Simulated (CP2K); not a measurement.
# TiBr2F2 (SMILES [F][Ti]([F])([Br])[Br]): a chain of runs, part 2 of 2

CP2K 2026.2. Earlier steps stand in the parts before.

## 3. The harmonic vibrations at PM6 (run 2)

qs.inp reads:

```
&GLOBAL
  PROJECT qs
  RUN_TYPE VIBRATIONAL_ANALYSIS
  PRINT_LEVEL LOW
&END GLOBAL
&FORCE_EVAL
  METHOD Quickstep
  &DFT
    &QS
      METHOD PM6
      EPS_DEFAULT 1.0E-10
      &SE
        &COULOMB
          CUTOFF [angstrom] 50
          RC_RANGE [angstrom] 0
        &END COULOMB
        &EXCHANGE
          CUTOFF [angstrom] 50
          RC_RANGE [angstrom] 0
        &END EXCHANGE
      &END SE
    &END QS
    &POISSON
      PERIODIC NONE
      POISSON_SOLVER ANALYTIC
    &END POISSON
    # SCF settings
    &SCF
      SCF_GUESS ATOMIC
      EPS_SCF 1.0E-08
      MAX_SCF 100
      ADDED_MOS 2
      &DIAGONALIZATION
        ALGORITHM STANDARD
      &END DIAGONALIZATION
      &MIXING
        METHOD DIRECT_P_MIXING
        ALPHA 0.4
      &END MIXING
      &SMEAR ON
        METHOD FERMI_DIRAC
        ELECTRONIC_TEMPERATURE [K] 300
      &END SMEAR
    &END SCF
    &PRINT
      &MOMENTS
        PERIODIC F
        REFERENCE COM
        MAX_MOMENT 1
      &END MOMENTS
      &MULLIKEN OFF
      &END MULLIKEN
      &HIRSHFELD OFF
      &END HIRSHFELD
    &END PRINT
  &END DFT
  &SUBSYS
    &CELL
      ABC 15.4 15.3 14.7
      PERIODIC NONE
    &END CELL
    &COORD
      SCALED T
      F    0.52229588   0.43504150   0.59200663
      Ti   0.52386549   0.45440954   0.47205276
      F    0.61079282   0.39319190   0.42258772
      Br   0.38920718   0.40639647   0.40799337
      Br   0.54787250   0.60680810   0.44538609
    &END COORD
  &END SUBSYS
&END FORCE_EVAL
&VIBRATIONAL_ANALYSIS
  DX 0.01
  INTENSITIES T
  NPROC_REP 1
  # extra output
  &PRINT
    &PROGRAM_RUN_INFO ON
    &END PROGRAM_RUN_INFO
  &END PRINT
&END VIBRATIONAL_ANALYSIS
```

Command:

```bash
$ OMP_NUM_THREADS=1 cp2k.psmp qs.inp > qs.out
```

The log of the run (excerpt; [...] marks lines left out):

```text
CP2K| version string:                                       CP2K version 2026.2
[...]
 GLOBAL| Method name                                                        CP2K
[...]
 GLOBAL| Run type                                           VIBRATIONAL_ANALYSIS
[...]
                             - Atoms:                                          5
[...]
                             - Spherical basis functions:                     35
[...]
  Dipole moment [Debye]
    X=   -0.00017076 Y=   -0.00114205 Z=    0.00180443     Total=     0.00214229
 VIB|
[...]
 VIB|Frequency (cm^-1)  6.4529147730E+01    9.3958159391E+01    1.0535790184E+02
 VIB|IR int (KM/Mole)   1.4678117576E+00    7.5842673268E-05    1.1992112476E+01
[...]
 VIB|Frequency (cm^-1)  1.2537970943E+02    1.4434943378E+02    2.4742442023E+02
 VIB|IR int (KM/Mole)   9.3229134889E+00    5.6887900201E+00    5.1065359123E+01
[...]
 VIB|Frequency (cm^-1)  3.2558951862E+02    6.7162633031E+02    7.0994360311E+02
 VIB|IR int (KM/Mole)   2.1471489345E+02    1.6909536428E+02    1.9349340317E+02
[...]
```

Run time: 1.4 s. Hardware: 1 thread of Arm Neoverse V1, shared host.

## 4. What came out

The summary covers parts 1 to 2.

```
                               quantity            value
    run 1, PM6: total energy at the end     -54.12855 Eh
              run 1, PM6: dipole moment           0.52 D
          run 1, PM6: heat of formation  -239.6 kcal/mol
 run 2, PM6: lowest harmonic wavenumber          65 cm⁻¹
run 2, PM6: highest harmonic wavenumber         710 cm⁻¹
          run 2, PM6: zero-point energy      14.9 kJ/mol
```

What this shows: The optimisation (run 1, PM6) took 17 steps. All 9 modes (run 2, PM6) are real, so the shape is a minimum at this level.
